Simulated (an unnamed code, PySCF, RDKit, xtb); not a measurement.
# Si2SbHBrF: a search for the lowest isomer, part 2 of 2

Only the formula Si2SbHBrF is given. Aim: find the structure of lowest free energy at 298.15 K, then its properties.

xtb, the unnamed code and PySCF; isolated molecules. Earlier steps stand in the parts before.

### 11 c113a at MP2/def2-TZVPP

input.yaml reads:

```yaml
crystal:
  periodic: [false, false, false]
  atoms:
    - {symbol: Br, position_ang: [-3.297405, 0.050938, -0.325067]}
    - {symbol: F, position_ang: [-0.857169, 1.718522, 0.645733]}
    - {symbol: Sb, position_ang: [-1.905628, -0.402484, 3.275822]}
    - {symbol: Si, position_ang: [-1.338470, 0.194621, 0.927330]}
    - {symbol: Si, position_ang: [-3.974101, -0.968826, 2.068523]}
    - {symbol: H, position_ang: [-0.432623, -0.682054, 0.138234]}
basis:
  gaussian: {orbitals: def2-TZVPP}
correlation: {method: mp2, frozen_orbitals: {Sb: 4, H: 0, Si: 5, F: 1, Br: 9}}
```

Run with:

```
$ dft run input.yaml --threads 2 --pin off --max-ram 4350MiB --events-out events.jsonl --progress --plain --runs-dir runs
```

What it wrote (excerpt; [...] marks lines left out):

```text
Warning: RAYON_NUM_THREADS=2 ignored (pool sized by the plan → 2); use --threads N
Functional definition: HF
  name "HF"
[...]
1577 factors; integrals over basis functions are off by at most 7.4e-4 eV
[...]
mean field -94959.69865179 eV, -3489.7045594579 hartree, gradient 2.0e-6 eV, S^2 0.000000; 0 other end points of the search recorded, 0 dependent functions left out; unrestricted orbitals would lower it
24 core orbitals not correlated: weight in the atoms' cores, before any rotation towards them, 1.000 or more for the frozen orbitals, at most 0.000 for the correlated occupied ones
reference -94959.69865179 eV, -3489.7045594579 hartree; 24, 24 occupied and 179, 179 virtual orbitals, 1577 factors
second order -29.68265235 eV of doubles, -0.00000000 eV of singles
Total energy: -94989.38130415 eV, -3490.7953768122 hartree
```

It took 6.9 s on 2 threads of Intel Xeon 6975P-C (Granite Rapids), shared host; peak memory 0.7 GiB.

### 12 c113b at CCSD(T)/def2-SVP

input.yaml reads:

```yaml
crystal:
  periodic: [false, false, false]
  atoms:
    - {symbol: Br, position_ang: [-0.421544, 0.627479, 0.470024]}
    - {symbol: F, position_ang: [0.028422, -2.439393, 0.834523]}
    - {symbol: Sb, position_ang: [-1.951150, -1.773622, 3.366814]}
    - {symbol: Si, position_ang: [-1.283800, -1.346765, 0.989751]}
    - {symbol: Si, position_ang: [-0.102923, -3.290569, 2.813371]}
    - {symbol: H, position_ang: [-2.167245, -1.723961, -0.144926]}
basis:
  gaussian:
    orbitals: def2-SVP
correlation:
  method: ccsd_t
  frozen_orbitals: {Sb: 4, H: 0, Si: 5, F: 1, Br: 9}
```

Run with:

```
$ dft run input.yaml --threads 2 --pin off --max-ram 4350MiB --events-out events.jsonl --progress --plain --runs-dir runs
```

What it wrote (excerpt; [...] marks lines left out):

```text
Warning: RAYON_NUM_THREADS=2 ignored (pool sized by the plan → 2); use --threads N
Functional definition: HF
  name "HF"
[...]
1150 factors; integrals over basis functions are off by at most 1.1e-3 eV
[...]
mean field -94941.65070238 eV, -3489.0413095501 hartree, gradient 3.1e-6 eV, S^2 0.000000; 0 other end points of the search recorded, 0 dependent functions left out; unrestricted orbitals would lower it
24 core orbitals not correlated: weight in the atoms' cores, before any rotation towards them, 1.000 or more for the frozen orbitals, at most 0.000 for the correlated occupied ones
reference -94941.65070238 eV, -3489.0413095501 hartree; 24, 24 occupied and 65, 65 virtual orbitals, 1150 factors
second order -19.05158375 eV of doubles, -0.00000000 eV of singles
cycle   1  -19.17459353 eV  change   -1.2e-1 eV  update   1.3e-1
[...]
cycle  10  -19.83100447 eV  change    2.0e-5 eV  update   3.3e-5
perturbative correction -0.66334290 eV, -0.0243774020 hartree
Total energy: -94962.14504975 eV, -3489.7944629245 hartree
```

It took 9.6 s on 2 threads of Intel Xeon 6975P-C (Granite Rapids), shared host.

For c113a, c113b, c901a the log finds that unrestricted Hartree-Fock orbitals lie lower, a sign to watch the closed-shell reference there.

### 13 Free energies and the winner

Energies in kcal/mol from c113a; G adds the thermal terms to the CCSD(T)/def2-SVP + MP2/def2-TZVPP - MP2/def2-SVP energy.

| label | SMILES | spin | PBE0-D3(BJ)/def2-SVP | HF/def2-SVP | MP2/def2-SVP | CCSD(T)/def2-SVP + MP2/def2-TZVPP - MP2/def2-SVP | G | share at equilibrium | T1 |
| --- | --- | --- | --- | --- | --- | --- | --- | --- | --- |
| c113a | [F][SiH]1[Br][Si][Sb]1 ‡ | singlet | 0.0 | 0.0 | 0.0 | 0.0 | 0.0 | 95.9 % | 0.015 |
| c901a | F[Si@H](Br)[Si]#[Sb] | singlet | 6.2 | 1.6 | -4.6 | 2.8 | 1.9 | 4.1 % | 0.013 |
| c113b | [Br][SiH]1[F][Si][Sb]1 ‡ | singlet | 2.6 | -0.9 | 1.4 | 5.9 | 5.7 | < 0.1 % | 0.014 |

‡ marks the bonded skeleton alone, with all bonds drawn single: no Lewis structure was assigned that passes a check against the bond lengths.

Lowest found: c113a, `[F][SiH]1[Br][Si][Sb]1` ‡, a singlet of point group C1. Bond lengths: Br1–Si4 2.329 Å, F2–Si4 1.623 Å, Sb3–Si4 2.489 Å, Br1–Si5 2.688 Å, Sb3–Si5 2.461 Å, Si4–H6 1.487 Å. Angles: Br1–Si4–F2 102.4°, Br1–Si4–Sb3 107.5°, F2–Si4–Sb3 117.2°, Si4–Br1–Si5 75.9°, Si4–Sb3–Si5 77.5°, Br1–Si5–Sb3 97.9°, Br1–Si4–H6 101.0°, F2–Si4–H6 106.3°, Sb3–Si4–H6 119.9°.

```xyz
6

Br   -3.2974    0.0509   -0.3251
F    -0.8572    1.7185    0.6457
Sb   -1.9056   -0.4025    3.2758
Si   -1.3385    0.1946    0.9273
Si   -3.9741   -0.9688    2.0685
H    -0.4326   -0.6821    0.1382
```

‡ marks the bonded skeleton alone, with all bonds drawn single: no Lewis structure was assigned that passes a check against the bond lengths.

### 14 Density, orbitals and dipole (PBE0/def2-TZVPD)

input.yaml reads:

```yaml
crystal:
  periodic: [false, false, false]
  atoms:
    - {symbol: Br, position_ang: [-3.297405, 0.050938, -0.325067]}
    - {symbol: F, position_ang: [-0.857169, 1.718522, 0.645733]}
    - {symbol: Sb, position_ang: [-1.905628, -0.402484, 3.275822]}
    - {symbol: Si, position_ang: [-1.338470, 0.194621, 0.927330]}
    - {symbol: Si, position_ang: [-3.974101, -0.968826, 2.068523]}
    - {symbol: H, position_ang: [-0.432623, -0.682054, 0.138234]}
basis:
  gaussian:
    orbitals: def2-TZVPD
hamiltonian:
  xc: pbe0
output:
  forces: true
  orbitals: {seedname: orbitals}
```

Run with:

```
$ dft run input.yaml --threads 2 --pin off --max-ram 4350MiB --events-out events.jsonl --progress --plain --runs-dir runs
```

What it wrote (excerpt; [...] marks lines left out):

```text
Warning: RAYON_NUM_THREADS=2 ignored (pool sized by the plan → 2); use --threads N
Functional definition: PBE0
  name "PBE0"
[...]
1795 factors; their error is unknown
[...]
mean field -95059.45043710 eV, -3493.3703699536 hartree, gradient 2.5e-5 eV, S^2 0.000000; 0 other end points of the search recorded, 0 dependent functions left out
[...]
reference -95059.45047665 eV, -3493.3703714073 hartree; 48, 48 occupied and 200, 200 virtual orbitals, 1795 factors
[...]
Atom 1 at    -0.857169     1.718522     0.645733 Å, force    -0.224019    -0.762916     0.121387 eV/Å
Atom 2 at    -1.905628    -0.402484     3.275822 Å, force    -0.056147    -0.006318    -0.103613 eV/Å
Atom 3 at    -1.338470     0.194621     0.927330 Å, force     0.088456     0.609554    -0.135975 eV/Å
Atom 4 at    -3.974101    -0.968826     2.068523 Å, force     0.191465     0.096812    -0.086793 eV/Å
Atom 5 at    -0.432623    -0.682054     0.138234 Å, force    -0.051912     0.087031     0.063178 eV/Å
Dipole moment:    -0.085064    -0.217607    -0.007279 e Å
```

Run time: 8.7 s. Hardware: 2 threads of Intel Xeon 6975P-C (Granite Rapids), shared host; peak memory 1.1 GiB.

### 15 Frequencies after a tight-binding relaxation (GFN2-xTB)

start.xyz reads:

```xyz
6
c113a
Br    -3.297405     0.050938    -0.325067
F     -0.857169     1.718522     0.645733
Sb    -1.905628    -0.402484     3.275822
Si    -1.338470     0.194621     0.927330
Si    -3.974101    -0.968826     2.068523
H     -0.432623    -0.682054     0.138234
```

Run with:

```
$ xtb start.xyz --gfn 2 --ohess tight
```

What it wrote (excerpt; [...] marks lines left out):

```text
[...]
         ::                     SUMMARY                     ::
         :::::::::::::::::::::::::::::::::::::::::::::::::::::
         :: total energy             -15.066862476334 Eh    ::
         :: gradient norm              0.000182630199 Eh/a0 ::
         :: HOMO-LUMO gap              1.285875131339 eV    ::
         ::.................................................::
         :: SCC energy               -15.105192702309 Eh    ::
         :: -> isotropic ES            0.035808782854 Eh    ::
         :: -> anisotropic ES         -0.011591856830 Eh    ::
         :: -> anisotropic XC         -0.031987304075 Eh    ::
         :: -> dispersion             -0.007639997691 Eh    ::
         :: repulsion energy           0.038330225975 Eh    ::
         :: add. restraining           0.000000000000 Eh    ::
         :: total charge              -0.000000000002 e     ::
         :::::::::::::::::::::::::::::::::::::::::::::::::::::
[...]
          | TOTAL ENERGY              -15.066862476208 Eh   |
          | TOTAL ENTHALPY            -15.044217297740 Eh   |
          | TOTAL FREE ENERGY         -15.089806769982 Eh   |
          | GRADIENT NORM               0.000182890988 Eh/α |
[...]
```

### 16 Electronic excitations (TD-CAM-B3LYP/def2-SVPD)

An in-house driver calls PySCF's response routines at TD-CAM-B3LYP/def2-SVPD; it has no typed input.

What it wrote:

```text
coarse grid: 35960 points
cycle   1  E = -3491.0337723563  dE = -2.392e+01  |g| = 2.836e+00  |ddm| = 1.271e+01
cycle   2  E = -3483.0448995289  dE =  7.989e+00  |g| = 6.344e+00  |ddm| = 1.138e+01
cycle   3  E = -3493.2709908119  dE = -1.023e+01  |g| = 7.129e-01  |ddm| = 5.377e+00
cycle   4  E = -3493.4282861706  dE = -1.573e-01  |g| = 2.101e-01  |ddm| = 1.555e+00
cycle   5  E = -3493.4384407641  dE = -1.015e-02  |g| = 1.311e-01  |ddm| = 4.770e-01
cycle   6  E = -3493.4438783405  dE = -5.438e-03  |g| = 1.869e-02  |ddm| = 2.019e-01
cycle   7  E = -3493.4440316872  dE = -1.533e-04  |g| = 1.137e-02  |ddm| = 4.584e-02
cycle   8  E = -3493.4440946278  dE = -6.294e-05  |g| = 3.188e-03  |ddm| = 2.911e-02
cycle   9  E = -3493.4441043329  dE = -9.705e-06  |g| = 9.702e-04  |ddm| = 1.276e-02
final grid: 67952 points
cycle  10  E = -3493.4440488712  dE = -1.387e-06  |g| = 8.511e-04  |ddm| = 4.700e-03
cycle  11  E = -3493.4440491226  dE = -2.515e-07  |g| = 9.383e-04  |ddm| = 3.285e-03
cycle  12  E = -3493.4440494264  dE = -3.038e-07  |g| = 2.108e-04  |ddm| = 1.283e-03
cycle  13  E = -3493.4440494866  dE = -6.021e-08  |g| = 1.192e-04  |ddm| = 1.140e-03
cycle  14  E = -3493.4440495014  dE = -1.475e-08  |g| = 3.081e-05  |ddm| = 5.777e-04
cycle  15  E = -3493.4440495018  dE = -3.947e-10  |g| = 5.612e-06  |ddm| = 9.214e-05
converged SCF energy = -3493.4440495018

Static polarisability (au): isotropic 127.963, principal 91.050 136.313 156.525

Singlet excitations
state   eV       nm        f      main configurations
  1   2.6615    465.8   0.00060   H->L+1 0.57, H-1->L 0.31, H->L 0.11
  2   2.7185    456.1   0.00172   H-1->L 0.67, H->L+1 0.29
  3   3.0017    413.0   0.00777   H-1->L+1 0.85, H->L 0.11
  4   3.2786    378.2   0.04928   H->L 0.65, H-1->L+1 0.12, H->L+1 0.10
  5   3.9733    312.0   0.00349   H->L+2 0.95
  6   4.4257    280.1   0.00175   H-2->L 0.94
  7   4.6640    265.8   0.03811   H-1->L+2 0.68, H-2->L+1 0.23
  8   4.8763    254.3   0.04319   H-2->L+1 0.72, H-1->L+2 0.16

Triplet excitations (Tamm-Dancoff, eV): 1.6772 1.9972 2.3401
```

The roots found:

| excited state | energy (eV) | strength |
| --- | --- | --- |
| 1 | 2.662 | 0.0006 |
| 2 | 2.719 | 0.0017 |
| 3 | 3.002 | 0.0078 |
| 4 | 3.279 | 0.0493 |
| 5 | 3.973 | 0.0035 |
| 6 | 4.426 | 0.0018 |
| 7 | 4.664 | 0.0381 |
| 8 | 4.876 | 0.0432 |

### 17 The cation at the same geometry (PBE0/def2-TZVPD)

input.yaml: that of step 14 with these lines changed.

```diff
@@ -10,8 +10,5 @@
 basis:
-  gaussian:
-    orbitals: def2-TZVPD
-hamiltonian:
-  xc: pbe0
-output:
-  forces: true
-  orbitals: {seedname: orbitals}
+  gaussian: {orbitals: def2-TZVPD}
+total_charge: 1
+magnetization: {spin_polarized: true, initial_magnetization: 1}
+hamiltonian: {xc: {name: PBE0}}
```

Run with:

```
$ dft run input.yaml --threads 2 --pin off --max-ram 4350MiB --events-out events.jsonl --progress --plain --runs-dir runs
```

What it wrote (excerpt; [...] marks lines left out):

```text
Warning: RAYON_NUM_THREADS=2 ignored (pool sized by the plan → 2); use --threads N
Functional definition: PBE0
  name "PBE0"
[...]
1795 factors; their error is unknown
[...]
mean field -95051.34072319 eV, -3493.0723434644 hartree, gradient 6.2e-6 eV, S^2 0.756994; 4 other end points of the search recorded, 0 dependent functions left out
reference -95051.34076338 eV, -3493.0723449413 hartree; 48, 47 occupied and 200, 201 virtual orbitals, 1795 factors
Total energy: -95051.34076338 eV, -3493.0723449413 hartree
```

Wall time 40 s (2 threads of Intel Xeon 6975P-C (Granite Rapids), shared host); peak memory 2 GiB.

Difference from the parent: 8.11 eV.

### 18 The anion at the same geometry (PBE0/def2-TZVPD)

input.yaml: that of step 17 with these lines changed.

```diff
@@ -11,4 +11,5 @@
   gaussian: {orbitals: def2-TZVPD}
-total_charge: 1
+total_charge: -1
 magnetization: {spin_polarized: true, initial_magnetization: 1}
-hamiltonian: {xc: {name: PBE0}}
+hamiltonian: {xc: pbe0}
+scf: {lower_state_search: off}
```

Run with:

```
$ dft run input.yaml --threads 2 --pin off --max-ram 4350MiB --events-out events.jsonl --progress --plain --runs-dir runs
```

What it wrote (excerpt; [...] marks lines left out):

```text
Warning: RAYON_NUM_THREADS=2 ignored (pool sized by the plan → 2); use --threads N
Functional definition: PBE0
  name "PBE0"
[...]
1795 factors; their error is unknown
[...]
mean field -95060.56373073 eV, -3493.4112827400 hartree, gradient 5.3e-6 eV, S^2 0.758874; 0 other end points of the search recorded, 0 dependent functions left out
reference -95060.56377216 eV, -3493.4112842624 hartree; 49, 48 occupied and 199, 200 virtual orbitals, 1795 factors
Total energy: -95060.56377216 eV, -3493.4112842624 hartree
Checks for a lower state left out: stability, starts, cluster_reference, orbital_swaps, neighbouring_geometries, increment
```

Wall time 15 s (2 threads of Intel Xeon 6975P-C (Granite Rapids), shared host); peak memory 1.2 GiB.

Parent less the species with the added electron: 1.11 eV.

### 19 The triplet at the same geometry (PBE0/def2-TZVPD)

input.yaml: that of step 18 with these lines changed.

```diff
@@ -1 +1,3 @@
+basis:
+  gaussian: {orbitals: def2-TZVPD}
 crystal:
@@ -9,7 +11,3 @@
     - {symbol: H, position_ang: [-0.432623, -0.682054, 0.138234]}
-basis:
-  gaussian: {orbitals: def2-TZVPD}
-total_charge: -1
-magnetization: {spin_polarized: true, initial_magnetization: 1}
+magnetization: {spin_polarized: true, initial_magnetization: 2}
 hamiltonian: {xc: pbe0}
-scf: {lower_state_search: off}
```

Run with:

```
$ dft run input.yaml --threads 2 --pin off --max-ram 4350MiB --events-out events.jsonl --progress --plain --runs-dir runs
```

What it wrote (excerpt; [...] marks lines left out):

```text
Warning: RAYON_NUM_THREADS=2 ignored (pool sized by the plan → 2); use --threads N
Functional definition: PBE0
  name "PBE0"
[...]
1795 factors; their error is unknown
[...]
mean field -95057.76390610 eV, -3493.3083910826 hartree, gradient 1.5e-5 eV, S^2 2.013848; 4 other end points of the search recorded, 0 dependent functions left out
reference -95057.76394758 eV, -3493.3083926069 hartree; 49, 47 occupied and 199, 201 virtual orbitals, 1795 factors
Total energy: -95057.76394758 eV, -3493.3083926069 hartree
```

Wall time 31 s (2 threads of Intel Xeon 6975P-C (Granite Rapids), shared host); peak memory 1.5 GiB.

It lies 1.69 eV above the singlet.

### 20 What came out

This closing draws on all 2 parts.

| quantity | value |
| --- | --- |
| lowest structure found | [F][SiH]1[Br][Si][Sb]1 ‡, singlet, C1 |
| next finalist | F[Si@H](Br)[Si]#[Sb], singlet, 1.9 kcal/mol higher in G |
| share at equilibrium, among the finalists | 95.9 % |
| funnel | 125 starts, 100 minima at GFN2-xTB, 18 screening runs, 2 rescued, 6 relaxed, 3 ranked |
| harmonic wavenumbers, lowest and highest (PBE0-D3(BJ)/def2-SVP) | 57 and 2257 cm⁻¹ |
| rotational constants, same geometry | 0.06249, 0.02209, 0.0168 cm⁻¹ |
| dipole moment (PBE0/def2-TZVPD) | 1.12 D |
| HOMO energy (PBE0/def2-TZVPD) | -6.41 eV |
| LUMO energy (PBE0/def2-TZVPD) | -2.62 eV |
| HOMO–LUMO gap (PBE0/def2-TZVPD) | 3.79 eV |
| lowest excitation (TD-CAM-B3LYP/def2-SVPD) | 2.66 eV (f = 0.001) |
| strongest of the states computed, same level | 3.28 eV (f = 0.049) |
| lowest triplet excitation, same level, Tamm-Dancoff | 1.68 eV |
| vertical ionisation energy | 8.11 eV |
| vertical electron affinity | 1.11 eV |
| vertical triplet less singlet | +1.69 eV |

The search ends on `[F][SiH]1[Br][Si][Sb]1` ‡. The margin, 1.9 kcal/mol, is modest. Spin-orbit coupling, which matters for elements this heavy, is left out. 50 minima inside the window were never screened. Lowest found is not proven lowest: the search is finite, and each finalist counts with one conformer. Patterns outside the rules of the enumeration were met only by chance.

‡ marks the bonded skeleton alone, with all bonds drawn single: no Lewis structure was assigned that passes a check against the bond lengths.
